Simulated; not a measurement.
**BaNd3Si: from a guess to a relaxed structure**

The task: take a trial cell of BaNd3Si to zero force and stress.

Program: an electronic-structure code. Level of theory: DFT PBE, scalar-relativistic, plane waves, PAW; 4f electrons in the core of a trivalent norm-conserving potential. These are calculated values, not measurements.

### Step 1. The starting structure

The structure is cubic, space group Pm-3m (No. 221). The conventional cell has a = 5.239 Å, b = 5.239 Å, c = 5.239 Å, α = 90.00°, β = 90.00°, γ = 90.00°. Around Ba (site symmetry m-3m) lie 6 Nd at 2.62 Å. Nd (site symmetry 4/mmm) has 2 Ba at 2.62 Å and 8 Nd at 3.70 Å and 4 Si at 3.70 Å as nearest neighbours. Around Si (site symmetry m-3m) lie 12 Nd at 3.70 Å.

Coordinates:

```
CELL_PARAMETERS angstrom
5.23912 0.00000 0.00000
0.00000 5.23912 0.00000
0.00000 0.00000 5.23912
ATOMIC_POSITIONS crystal
Ba 0.00000 0.00000 0.00000
Nd 0.50000 0.00000 0.00000
Nd 0.00000 0.50000 0.00000
Nd 0.00000 0.00000 0.50000
Si 0.50000 0.50000 0.50000
```

Recipe of the guess: random cell by space group and Wyckoff sites (Pm-3m, No. 221). Lengths come from tabulated atomic sizes and are only a guess.

### Step 2. A first look at the guess

Contents of input.yaml:

```yaml
crystal:
  lattice:
    - [5.23911855, 0.0, 0.0]
    - [0.0, 5.23911855, 0.0]
    - [0.0, 0.0, 5.23911855]
  atoms:
    - { symbol: Ba, position: [0.0, 0.0, 0.0] }
    - { symbol: Nd, position: [0.5, 0.0, 0.0] }
    - { symbol: Nd, position: [0.0, 0.5, 0.0] }
    - { symbol: Nd, position: [0.0, 0.0, 0.5] }
    - { symbol: Si, position: [0.5, 0.5, 0.5] }
basis:
  ecutwfc: 660
kpoints:
  mp_grid: { grid: [4, 4, 4] }
hamiltonian:
  xc: pbe
  pseudopotentials:
    kind: paw
    paw: { Nd: "pseudopotentials/pbe/nc/lanthanide_3plus/Nd.nc.paw" }
scf:
  occupations: { method: gaussian, width: 0.1 }
  lower_state_search: "off"
output:
  forces: true
  stress: true
  eigenvalues: true
```

Run with:

```sh
dft run input.yaml --threads 1 --pin off --max-ram 2560MiB --backend cpu --events-out ev --progress --plain --runs-dir out
```

The program printed (excerpt; [...] marks lines left out):

```text
[...]
SCF converged after 9 iterations
Free energy (F): -9697.811125 eV
[...]
E sigma→0 (E₀):  -9697.796266 eV
Entropy (-TS):   -0.029719 eV (-5.944 meV/atom)
Fermi energy:    11.351166 eV
[...]
--- Forces (eV/Å), atoms counted from 1 ---
  atom   1  Ba    -0.00000000    -0.00000000    -0.00000000
  atom   2  Nd    -0.00000000    -0.00000000     0.00000000
  atom   3  Nd     0.00000000    -0.00000000    -0.00000000
  atom   4  Nd     0.00000000     0.00000000     0.00000000
  atom   5  Si     0.00000000     0.00000000     0.00000000
[...]
--- Stress (GPa, compression-positive) ---
       14.941081       0.000000      -0.000000
        0.000000      14.941081       0.000000
        0.000000       0.000000      14.941081
  P = ⅓ Tr σ = 14.9411 GPa (149.411 kbar)
--- Band table (eV; the first three rows and the last of 10) ---
[...]
```

Run time: 4.8 s. Hardware: 1 thread of Intel Xeon Platinum 8375C at 2.90GHz (Ice Lake), shared host; peak memory 0.47 GiB.

The probe gives pressure 14.9 GPa, largest force 0.00 eV/Å, gap on this mesh none (metal). A guess like this is first relaxed loosely on the coarse mesh.

### Step 3. Coarse relaxation

Edit input.yaml of step 2 so:

```diff
@@ -27 +27,6 @@
   eigenvalues: true
+relax:
+  adjacent_minimum: "off"
+  f_tol: 0.04
+  max_steps: 70
+  cell: { stress_tol: 0.4 }
```

Run with:

```sh
dft run input.yaml --threads 1 --pin off --max-ram 2560MiB --backend cpu --events-out ev --progress --plain --runs-dir out
```

The program printed:

```text
Warning: RAYON_NUM_THREADS=1 ignored (pool sized by the plan → 1); use --threads N
Nd: read from a norm-conserving record beside PAW files; such a site has no one-centre terms, and under a hybrid no exact exchange with its core (scaled_semilocal), whatever hamiltonian.pseudopotentials.frozen_core_exchange says
Engine: dft, x86_64-unknown-linux-gnu
Pseudopotentials: kind: paw
Pseudopotential: Ba, paw, valence charge 10, recommended cutoff 420 eV (normal), Ba.paw
Pseudopotential: Nd, nc, valence charge 11, recommended cutoff 653.07327 eV (normal), <dir>
Pseudopotential: Si, paw, valence charge 4, recommended cutoff 420 eV (normal), Si.paw
Functional definition: PBE
  parameter kappa = 0.804
  parameter beta = 0.06672455060314922
  exchange = pbe_x(kappa = kappa, mu = beta*pi^2/3)
  correlation = pbe_c(beta = beta)
Crystal: 5 atoms, lattice volume = 143.805 Å³
Basis set: ecut = 660 eV, 5497 PW (Γ), exchange–correlation on 90×90×90 points (8 copies of the dense FFT grid, shifted against one another)
Bands: 29, of which v1, the nominal top of the filled ones, is band 24 counted from 1 (23 counted from 0)
Symmetry: 48 space group operations
Space group: Pm-3m (ITA 221), of the structure as read, at distance tolerance 5.2e-5 Å
k-points: 10 of 64
Non-local potential: Ba, projectors of the file, l = 0: 3, l = 1: 2, l = 2: 2, l = 3: 2
Non-local potential: Nd, projectors of the file, l = 0: 2, l = 1: 2, l = 2: 2, l = 3: 1
Non-local potential: Si, projectors of the file, l = 0: 2, l = 1: 2, l = 2: 2
PAW form: soft (Blöchl's): semilocal exchange-correlation on the pseudo side does not see the compensation charge
PAW one-centre angular grid: Ba, 194 points (default); XC on 64 Gauss nodes
PAW one-centre angular grid: Si, 110 points (default); XC on 64 Gauss nodes
Initial density: superposition of atomic densities (chi_scale 0.1, normalization cell, long waves kept (reshape's long-wave potential 0.00 eV rms))
Initial wavefunctions: pseudopotential atomic-orbital guess
Functional: x = pbe(κ = 0.804, μ = 0.2195149727645171), c = pbe(β = 0.06672455060314922)
SCF iter   1: F=—  HF=-9706.272817 eV  |F-HF|=—  |Δ(HF+E_count)|=         —  Δρ=8.08e-2  dr2=4.66e1  ethr=3.10e-3  ⟨swp⟩=9.3  Hψ=1683  notcnv=0
preconditioner: auto → Kerker (q_TF=auto, 2.264 Å⁻¹)  [metal: Δε(μ)=0.048 eV  Ē_g=3.091 eV  σ=0.100 eV  W_gap=0.26  n_scr=26 (ndim 8)  ℏωp=12.0 eV  f_vac=0.000  D(μ)=6.81/eV (n_scr^D=56)]
SCF iter   2: F=—  HF=-9699.425057 eV  |F-HF|=—  |Δ(HF+E_count)|=    6.85e0  Δρ=3.43e-2  dr2=7.27e0  ethr=3.10e-3  ⟨swp⟩=5.1  Hψ=834  notcnv=0  defer=2
preconditioner: auto → Resta (q_TF=auto, 2.264 Å⁻¹)  ε∞=10.0  [insulator: Δε(μ)=0.124 eV  Ē_g=4.184 eV  σ=0.100 eV  W_gap=0.54  n_scr=26 (ndim 8)  ℏωp=12.6 eV  f_vac=0.000  D(μ)=6.14/eV (n_scr^D=56)  ε∞_Penn≈10.0]
SCF iter   3: F=—  HF=-9697.913785 eV  |F-HF|=—  |Δ(HF+E_count)|=    1.51e0  Δρ=9.95e-3  dr2=4.40e-1  ethr=3.10e-3  ⟨swp⟩=5.0  Hψ=735  notcnv=0  defer=1
SCF iter   4: F=—  HF=-9697.813674 eV  |F-HF|=—  |Δ(HF+E_count)|=   1.00e-1  Δρ=3.98e-3  dr2=2.78e-2  ethr=9.36e-4  ⟨swp⟩=2.9  Hψ=500  notcnv=0  defer=3
SCF iter   5: F=—  HF=-9697.811205 eV  |F-HF|=—  |Δ(HF+E_count)|=   2.47e-3  Δρ=8.83e-4  dr2=1.77e-3  ethr=5.92e-5  ⟨swp⟩=2.2  Hψ=398  notcnv=0  defer=3
SCF iter   6: F=—  HF=-9697.811169 eV  |F-HF|=—  |Δ(HF+E_count)|=   3.63e-5  Δρ=2.58e-4  dr2=2.18e-4  ethr=3.76e-6  ⟨swp⟩=2.2  Hψ=511  notcnv=0  defer=3
SCF iter   7: F=—  HF=-9697.811172 eV  |F-HF|=—  |Δ(HF+E_count)|=   2.41e-6  Δρ=1.03e-4  dr2=3.90e-5  ethr=4.64e-7  ⟨swp⟩=2.0  Hψ=382  notcnv=0  defer=3
SCF iter   8: F=—  HF=-9697.811125 eV  |F-HF|=—  |Δ(HF+E_count)|=   4.61e-5  Δρ=1.25e-5  dr2=2.28e-7  ethr=8.31e-8  ⟨swp⟩=1.9  Hψ=392  notcnv=0  defer=3
SCF iter   9: F=-9697.811125 eV  HF=-9697.811125 eV  |F-HF|=3.81e-8  |Δ(HF+E_count)|=   7.23e-8  Δρ=4.19e-6  dr2=5.74e-8  ethr=2.13e-10  ⟨swp⟩=9.1  Hψ=1688  notcnv=0
SCF 1 converged in 9 iterations: F = -9697.811125 eV  dr2 = 5.74e-8
relax step   1: F+E_penalty+E_count = -9697.81112545 eV  Δ(F+E_penalty+E_count) = +0.000e0 eV  max|allowed force component| = 4.007e-29 eV/Å  Δτ_max = 0.0000 Å  P = +14.941 GPa  Ω = 143.805 Å³  (9 SCF iters, dr2 threshold 1.00e-7 eV, accepted)
Crystal: 5 atoms, lattice volume = 165.661 Å³
Basis set: ecut = 660 eV, 6403 PW (Γ), exchange–correlation on 90×90×90 points (8 copies of the dense FFT grid, shifted against one another)
Initial density: handed on by an earlier stage of this run
Initial wavefunctions: those handed on with the density
SCF iter   1: F=—  HF=-9699.336667 eV  |F-HF|=—  |Δ(HF+E_count)|=         —  Δρ=1.30e-2  dr2=1.47e0  ethr=3.10e-3  ⟨swp⟩=9.4  Hψ=1668  notcnv=0
preconditioner: auto → Resta (q_TF=auto, 2.212 Å⁻¹)  ε∞=13.8  [insulator: Δε(μ)=0.142 eV  Ē_g=3.120 eV  σ=0.100 eV  W_gap=0.66  n_scr=26 (ndim 8)  ℏωp=11.2 eV  f_vac=0.000  D(μ)=5.41/eV (n_scr^D=32)  ε∞_Penn≈13.8]
SCF iter   2: F=—  HF=-9699.088155 eV  |F-HF|=—  |Δ(HF+E_count)|=   2.49e-1  Δρ=5.31e-3  dr2=2.15e-1  ethr=3.10e-3  ⟨swp⟩=2.3  Hψ=416  notcnv=0  defer=1
preconditioner: auto → Kerker (q_TF=auto, 2.212 Å⁻¹)  [metal: Δε(μ)=0.040 eV  Ē_g=3.003 eV  σ=0.100 eV  W_gap=0.22  n_scr=26 (ndim 8)  ℏωp=11.2 eV  f_vac=0.000  D(μ)=7.31/eV (n_scr^D=80)]
SCF iter   3: F=—  HF=-9699.057494 eV  |F-HF|=—  |Δ(HF+E_count)|=   3.07e-2  Δρ=2.44e-3  dr2=1.73e-2  ethr=4.58e-4  ⟨swp⟩=2.3  Hψ=397  notcnv=0  defer=1
SCF iter   4: F=—  HF=-9699.057559 eV  |F-HF|=—  |Δ(HF+E_count)|=   6.54e-5  Δρ=1.35e-3  dr2=1.57e-2  ethr=3.69e-5  ⟨swp⟩=2.6  Hψ=575  notcnv=0  defer=1
SCF iter   5: F=—  HF=-9699.055705 eV  |F-HF|=—  |Δ(HF+E_count)|=   1.85e-3  Δρ=6.94e-4  dr2=4.19e-3  ethr=3.34e-5  ⟨swp⟩=1.4  Hψ=293  notcnv=0  defer=1
SCF iter   6: F=—  HF=-9699.055201 eV  |F-HF|=—  |Δ(HF+E_count)|=   5.04e-4  Δρ=1.10e-4  dr2=5.09e-5  ethr=8.92e-6  ⟨swp⟩=2.0  Hψ=335  notcnv=0  defer=1
SCF iter   7: F=—  HF=-9699.055167 eV  |F-HF|=—  |Δ(HF+E_count)|=   3.33e-5  Δρ=3.17e-5  dr2=1.46e-6  ethr=1.08e-7  ⟨swp⟩=2.4  Hψ=527  notcnv=0  defer=1
SCF iter   8: F=—  HF=-9699.055167 eV  |F-HF|=—  |Δ(HF+E_count)|=   1.23e-7  Δρ=1.63e-5  dr2=9.75e-7  ethr=1.06e-9  ⟨swp⟩=10.0  Hψ=1568  notcnv=0
SCF iter   9: F=-9699.055167 eV  HF=-9699.055167 eV  |F-HF|=6.08e-10  |Δ(HF+E_count)|=   1.50e-7  Δρ=2.07e-6  dr2=6.72e-9  ethr=1.06e-9  ⟨swp⟩=3.4  Hψ=1184  notcnv=0
SCF 2 converged in 9 iterations: F = -9699.055167 eV  dr2 = 6.72e-9
relax step   2: F+E_penalty+E_count = -9699.05516713 eV  Δ(F+E_penalty+E_count) = -1.244e0 eV  max|allowed force component| = 1.951e-29 eV/Å  Δτ_max = 0.0000 Å  P = +4.694 GPa  Ω = 165.661 Å³  energy of the carried Pulay correction = -4.375e-4 eV  (9 SCF iters, dr2 threshold 5.00e-7 eV, accepted)
Crystal: 5 atoms, lattice volume = 178.028 Å³
Basis set: ecut = 660 eV, 6859 PW (Γ), exchange–correlation on 90×90×90 points (8 copies of the dense FFT grid, shifted against one another)
iter 1 solved again at ethr=6.99e-4 eV; its pass at ethr=3.10e-3 eV (dr2=3.29e-1 eV) is discarded
SCF iter   1: F=—  HF=-9699.345316 eV  |F-HF|=—  |Δ(HF+E_count)|=         —  Δρ=5.85e-3  dr2=3.28e-1  ethr=6.99e-4  ⟨swp⟩=1.1  Hψ=1897  notcnv=0
preconditioner: auto → Kerker (q_TF=auto, 2.185 Å⁻¹)  [metal: Δε(μ)=0.056 eV  Ē_g=2.861 eV  σ=0.100 eV  W_gap=0.31  n_scr=26 (ndim 8)  ℏωp=10.8 eV  f_vac=0.000  D(μ)=6.17/eV (n_scr^D=56)]
SCF iter   2: F=—  HF=-9699.296960 eV  |F-HF|=—  |Δ(HF+E_count)|=   4.84e-2  Δρ=3.15e-3  dr2=9.67e-2  ethr=6.98e-4  ⟨swp⟩=2.0  Hψ=348  notcnv=0
SCF iter   3: F=—  HF=-9699.279004 eV  |F-HF|=—  |Δ(HF+E_count)|=   1.80e-2  Δρ=8.84e-4  dr2=3.34e-3  ethr=2.06e-4  ⟨swp⟩=2.1  Hψ=391  notcnv=0  defer=1
SCF iter   4: F=—  HF=-9699.279204 eV  |F-HF|=—  |Δ(HF+E_count)|=   2.00e-4  Δρ=4.89e-4  dr2=2.42e-3  ethr=7.11e-6  ⟨swp⟩=2.1  Hψ=437  notcnv=0  defer=1
SCF iter   5: F=—  HF=-9699.278866 eV  |F-HF|=—  |Δ(HF+E_count)|=   3.39e-4  Δρ=1.26e-4  dr2=1.21e-4  ethr=5.14e-6  ⟨swp⟩=2.0  Hψ=326  notcnv=0  defer=1
SCF iter   6: F=—  HF=-9699.278814 eV  |F-HF|=—  |Δ(HF+E_count)|=   5.17e-5  Δρ=2.85e-5  dr2=5.86e-6  ethr=2.58e-7  ⟨swp⟩=2.1  Hψ=364  notcnv=0  defer=1
SCF iter   7: F=-9699.278814 eV  HF=-9699.278814 eV  |F-HF|=3.47e-8  |Δ(HF+E_count)|=   5.87e-8  Δρ=6.47e-6  dr2=1.14e-7  ethr=1.06e-9  ⟨swp⟩=7.9  Hψ=1777  notcnv=0
SCF 3 converged in 7 iterations: F = -9699.278814 eV  dr2 = 1.14e-7
relax step   3: F+E_penalty+E_count = -9699.27881407 eV  Δ(F+E_penalty+E_count) = -2.236e-1 eV  max|allowed force component| = 1.971e-29 eV/Å  Δτ_max = 0.0000 Å  P = +1.296 GPa  Ω = 178.028 Å³  energy of the carried Pulay correction = -6.589e-4 eV  (7 SCF iters, dr2 threshold 5.00e-7 eV, accepted)
Crystal: 5 atoms, lattice volume = 186.145 Å³
Basis set: ecut = 660 eV, 7123 PW (Γ), exchange–correlation on 90×90×90 points (8 copies of the dense FFT grid, shifted against one another)
iter 1 solved again at ethr=2.68e-4 eV; its pass at ethr=3.10e-3 eV (dr2=1.26e-1 eV) is discarded
SCF iter   1: F=—  HF=-9699.324533 eV  |F-HF|=—  |Δ(HF+E_count)|=         —  Δρ=3.45e-3  dr2=1.25e-1  ethr=2.68e-4  ⟨swp⟩=1.2  Hψ=1673  notcnv=0
preconditioner: auto → Kerker (q_TF=auto, 2.169 Å⁻¹)  [metal: Δε(μ)=0.029 eV  Ē_g=2.722 eV  σ=0.100 eV  W_gap=0.16  n_scr=26 (ndim 8)  ℏωp=10.5 eV  f_vac=0.000  D(μ)=6.14/eV (n_scr^D=32)]
SCF iter   2: F=—  HF=-9699.307089 eV  |F-HF|=—  |Δ(HF+E_count)|=   1.74e-2  Δρ=1.87e-3  dr2=3.59e-2  ethr=2.66e-4  ⟨swp⟩=1.9  Hψ=312  notcnv=0
SCF iter   3: F=—  HF=-9699.301451 eV  |F-HF|=—  |Δ(HF+E_count)|=   5.64e-3  Δρ=5.67e-4  dr2=1.58e-3  ethr=7.63e-5  ⟨swp⟩=2.0  Hψ=354  notcnv=0
SCF iter   4: F=—  HF=-9699.301508 eV  |F-HF|=—  |Δ(HF+E_count)|=   5.68e-5  Δρ=3.19e-4  dr2=1.14e-3  ethr=3.36e-6  ⟨swp⟩=2.0  Hψ=423  notcnv=0
SCF iter   5: F=—  HF=-9699.301355 eV  |F-HF|=—  |Δ(HF+E_count)|=   1.52e-4  Δρ=8.81e-5  dr2=8.88e-5  ethr=2.43e-6  ⟨swp⟩=1.7  Hψ=326  notcnv=0
SCF iter   6: F=—  HF=-9699.301304 eV  |F-HF|=—  |Δ(HF+E_count)|=   5.14e-5  Δρ=1.85e-5  dr2=1.51e-6  ethr=1.89e-7  ⟨swp⟩=2.3  Hψ=376  notcnv=0
SCF iter   7: F=-9699.301304 eV  HF=-9699.301305 eV  |F-HF|=2.09e-7  |Δ(HF+E_count)|=   6.71e-7  Δρ=7.90e-6  dr2=3.90e-7  ethr=1.06e-9  ⟨swp⟩=10.4  Hψ=1708  notcnv=0
SCF 4 converged in 7 iterations: F = -9699.301304 eV  dr2 = 3.90e-7
relax step   4: F+E_penalty+E_count = -9699.30130432 eV  Δ(F+E_penalty+E_count) = -2.249e-2 eV  max|allowed force component| = 6.701e-30 eV/Å  Δτ_max = 0.0000 Å  P = -0.336 GPa  Ω = 186.145 Å³  energy of the carried Pulay correction = -7.953e-4 eV  (7 SCF iters, dr2 threshold 5.00e-7 eV, accepted)
Basis set: ecut = 660 eV, 7123 PW (Γ), exchange–correlation on 96×96×96 points (8 copies of the dense FFT grid, shifted against one another)
Initial wavefunctions: pseudopotential atomic-orbital guess (no wavefunctions were taken with the density)
iter 1 solved again at ethr=1.91e-7 eV; its pass at ethr=3.10e-3 eV (dr2=8.97e-5 eV) is discarded
SCF iter   1: F=—  HF=-9699.308549 eV  |F-HF|=—  |Δ(HF+E_count)|=         —  Δρ=2.21e-4  dr2=8.64e-6  ethr=1.91e-7  ⟨swp⟩=4.8  Hψ=2507  notcnv=0
preconditioner: auto → Kerker (q_TF=auto, 2.169 Å⁻¹)  [metal: Δε(μ)=0.038 eV  Ē_g=2.679 eV  σ=0.100 eV  W_gap=0.21  n_scr=26 (ndim 8)  ℏωp=10.5 eV  f_vac=0.000  D(μ)=7.14/eV (n_scr^D=56)]
SCF iter   2: F=—  HF=-9699.308572 eV  |F-HF|=—  |Δ(HF+E_count)|=   2.22e-5  Δρ=1.16e-4  dr2=2.29e-6  ethr=1.84e-8  ⟨swp⟩=2.3  Hψ=534  notcnv=0
SCF iter   3: F=—  HF=-9699.308743 eV  |F-HF|=—  |Δ(HF+E_count)|=   1.71e-4  Δρ=3.64e-6  dr2=1.52e-8  ethr=4.87e-9  ⟨swp⟩=2.1  Hψ=524  notcnv=0
SCF iter   4: F=—  HF=-9699.308743 eV  |F-HF|=—  |Δ(HF+E_count)|=   5.49e-9  Δρ=1.21e-6  dr2=3.84e-9  ethr=6.81e-12  ⟨swp⟩=7.6  Hψ=1267  notcnv=0
SCF iter   5: F=-9699.308743 eV  HF=-9699.308743 eV  |F-HF|=1.09e-11  |Δ(HF+E_count)|=  8.62e-10  Δρ=4.12e-7  dr2=4.06e-10  ethr=6.81e-12  ⟨swp⟩=4.8  Hψ=1075  notcnv=0
SCF 5 converged in 5 iterations: F = -9699.308743 eV  dr2 = 4.06e-10
relax step   5: F+E_penalty+E_count = -9699.30874254 eV  Δ(F+E_penalty+E_count) = -7.438e-3 eV  max|allowed force component| = 2.298e-30 eV/Å  Δτ_max = 0.0000 Å  P = -0.235 GPa  Ω = 186.145 Å³  stress off target by 2.35e-1 GPa  SCF on the basis re-selected at this cell (its energy is not comparable with the rows above)  (5 SCF iters)
basis re-selected at this cell: Δ(F+E_penalty+E_count) = -7.438e-3 eV, ΔP = +0.102 GPa vs the last step (what re-selecting the basis moved, of the pressure what is left beyond the Pulay correction that the steps carried, after the strain that the cell walked since its last selection, with what the two solves' SCF thresholds leave and, on support functions, any second-order correction that the steps lacked; it is no measure of the basis error at this ecutwfc). The dense FFT grid was sized anew with the basis: this SCF ran on 48×48×48 points, the steps before it on 45×45×45, so part of this shift can come from that change (see relax.cell in the input reference). This SCF's stress stands 2.35e-1 GPa from its target on what of the cell is left free (relax.cell.stress_tol is 4.00e-1 GPa) and its largest allowed force component is 2.30e-30 eV/Å (relax.f_tol is 4.00e-2 eV/Å): within both
SCF converged after 5 iterations
Free energy (F): -9699.308743 eV
Harris-Foulkes:  -9699.308743 eV  (|F-HF|=1.09e-11)
Internal energy: -9699.273069 eV  (E = F + TS)
E sigma→0 (E₀):  -9699.290906 eV
Entropy (-TS):   -0.035673 eV (-7.135 meV/atom)
Fermi energy:    8.333099 eV
--- Per-component energies (eV) ---
  E_band       = -358.762481
  E_kinetic    = 936.056077
  E_local      = -2323.970191  (includes V_loc(G=0)·N_el)
  E_nonlocal   = 241.119558
  E_hartree    = 773.874680
  E_xc         = -985.637759
  E_vxc        = -721.354131  (∫ρ·V_xc dr)
  E_paw        = -5739.040344  (= ΣΔE_a)
  E_vpaw       = -38.363001  (= ΣTr[D̂ρ^β])
  E_aug_tail   = 0.000001  (compensation charges beyond the density's cutoff)
  E_ewald      = -2601.675093
  E_smearing   = -0.035673  (= −TS)
  E_closure    = -0.000000  (closes the sum)
  Σ components = -9699.308743   (vs F -9699.308743, Δ=0.00e0)
--- Forces (eV/Å), atoms counted from 1 ---
  atom   1  Ba     0.00000000     0.00000000     0.00000000
  atom   2  Nd    -0.00000000     0.00000000     0.00000000
  atom   3  Nd     0.00000000     0.00000000     0.00000000
  atom   4  Nd     0.00000000     0.00000000     0.00000000
  atom   5  Si    -0.00000000     0.00000000     0.00000000
  max |Σ_I F_I| component: 2.97e-30 eV/Å
--- Stress (GPa, compression-positive) ---
       -0.234640       0.000000      -0.000000
        0.000000      -0.234640       0.000000
       -0.000000       0.000000      -0.234640
  P = ⅓ Tr σ = -0.2346 GPa (-2.346 kbar)
--- Band table (eV; the first three rows and the last of 10) ---
  k-point 0: bands = ["-30.3109", "-30.2482", "-30.2482", "-19.5849", "-12.1886", "-12.1886", "-12.1886", "-11.2608", "-11.2608", "-11.2608", "-11.2600", "-11.2600", "-11.2600", "-4.1458", "-4.1458", "-4.1458", "1.8779", "6.1026", "6.1026", "6.1026", "7.3600", "7.4075", "7.4075", "8.1198", "8.1198", "8.2665", "8.2665", "8.2665", "9.7526"]
  k-point 1: bands = ["-30.3025", "-30.2550", "-30.2482", "-19.6365", "-12.1753", "-12.1753", "-11.8815", "-11.2755", "-11.2744", "-11.2744", "-11.2627", "-11.2602", "-11.2602", "-4.7889", "-4.1715", "-4.1715", "1.9906", "6.1630", "6.4395", "6.4395", "6.4927", "7.5624", "8.0563", "8.2312", "8.2312", "8.3089", "8.3470", "9.7364", "9.9379"]
  k-point 2: bands = ["-30.2901", "-30.2658", "-30.2482", "-19.6866", "-12.1616", "-12.1616", "-11.4891", "-11.3419", "-11.2889", "-11.2889", "-11.2647", "-11.2600", "-11.2600", "-5.4213", "-4.1968", "-4.1968", "2.1140", "5.9519", "6.2284", "6.7900", "6.7900", "7.6738", "8.6119", "8.7439", "8.7439", "8.8429", "8.8471", "9.2240", "9.2240"]
  k-point 9: bands = ["-30.2657", "-30.2657", "-30.2657", "-19.8836", "-11.6212", "-11.6212", "-11.4191", "-11.4191", "-11.4191", "-11.2268", "-11.1610", "-11.1610", "-11.1610", "-5.5421", "-5.5421", "-5.5421", "2.1460", "7.3952", "7.3952", "7.3952", "7.7957", "7.7957", "7.7957", "8.8524", "8.8524", "8.8524", "9.1754", "10.7164", "10.7164"]
--- Relaxed structure (4 steps of the walk, 4 accepted, 1 SCFs on fresh bases) ---
  F+E_penalty+E_count = -9699.30874254 eV   max|allowed force component| = 2.298e-30 eV/Å   (the final SCF, on the basis selected at the relaxed cell)
  cell:  # Å, volume = 186.1446 Å³
    - [5.709746296908373, -3.8759340130793115e-33, -1.79753461476142e-33]
    - [-3.8759340130793115e-33, 5.709746296908373, -7.703719777548943e-34]
    - [-2.8246972517679458e-33, -7.703719777548943e-34, 5.709746296908373]
  atoms:
    - { symbol: Ba, position: [2.222789250886766e-33, -1.5610989556944542e-33, 9.802819188034048e-35] }
    - { symbol: Nd, position: [0.5, 8.160846974038663e-34, -1.2253523985036698e-35] }
    - { symbol: Nd, position: [-1.1346763210149923e-33, 0.5, 1.2253523985043402e-35] }
    - { symbol: Nd, position: [-9.018593652991944e-34, 6.861973431621828e-35, 0.5] }
    - { symbol: Si, position: [0.5, 0.5, 0.5] }
```

Run time: 25 s. Hardware: 1 thread of Intel Xeon Platinum 8375C at 2.90GHz (Ice Lake), shared host; peak memory 0.54 GiB.

Step by step:

| step | E - E(step 1) (eV/cell) | largest force component (eV/Å) | pressure (GPa) | volume (Å³) |
| --- | --- | --- | --- | --- |
| 1 | 0.0000 | 0.0000 | 14.94 | 143.81 |
| 2 | -1.2440 | 0.0000 | 4.69 | 165.66 |
| 3 | -1.4677 | 0.0000 | 1.30 | 178.03 |
| 4 | -1.4902 | 0.0000 | -0.34 | 186.14 |
| 5 | -1.4976 | 0.0000 | -0.23 | 186.14 |

Step 1 is the start. Step 5 repeats the geometry before it on a plane-wave basis chosen anew for that cell, so its energy need not be comparable with the rows above.

|  | before | after | change |
| --- | --- | --- | --- |
| a (Å) | 5.239 | 5.710 | +9.0 % |
| b (Å) | 5.239 | 5.710 | +9.0 % |
| c (Å) | 5.239 | 5.710 | +9.0 % |
| volume (Å³/atom) | 28.76 | 37.23 | +29.4 % |
| shortest distance (Å) | 2.620 | 2.855 | +9.0 % |
| space group (0.01 Å) | Pm-3m | Pm-3m | same |

Forces and stress were held to the start's 48 operations: a distortion of lower symmetry was not tested.

[end of part 1 of 2]
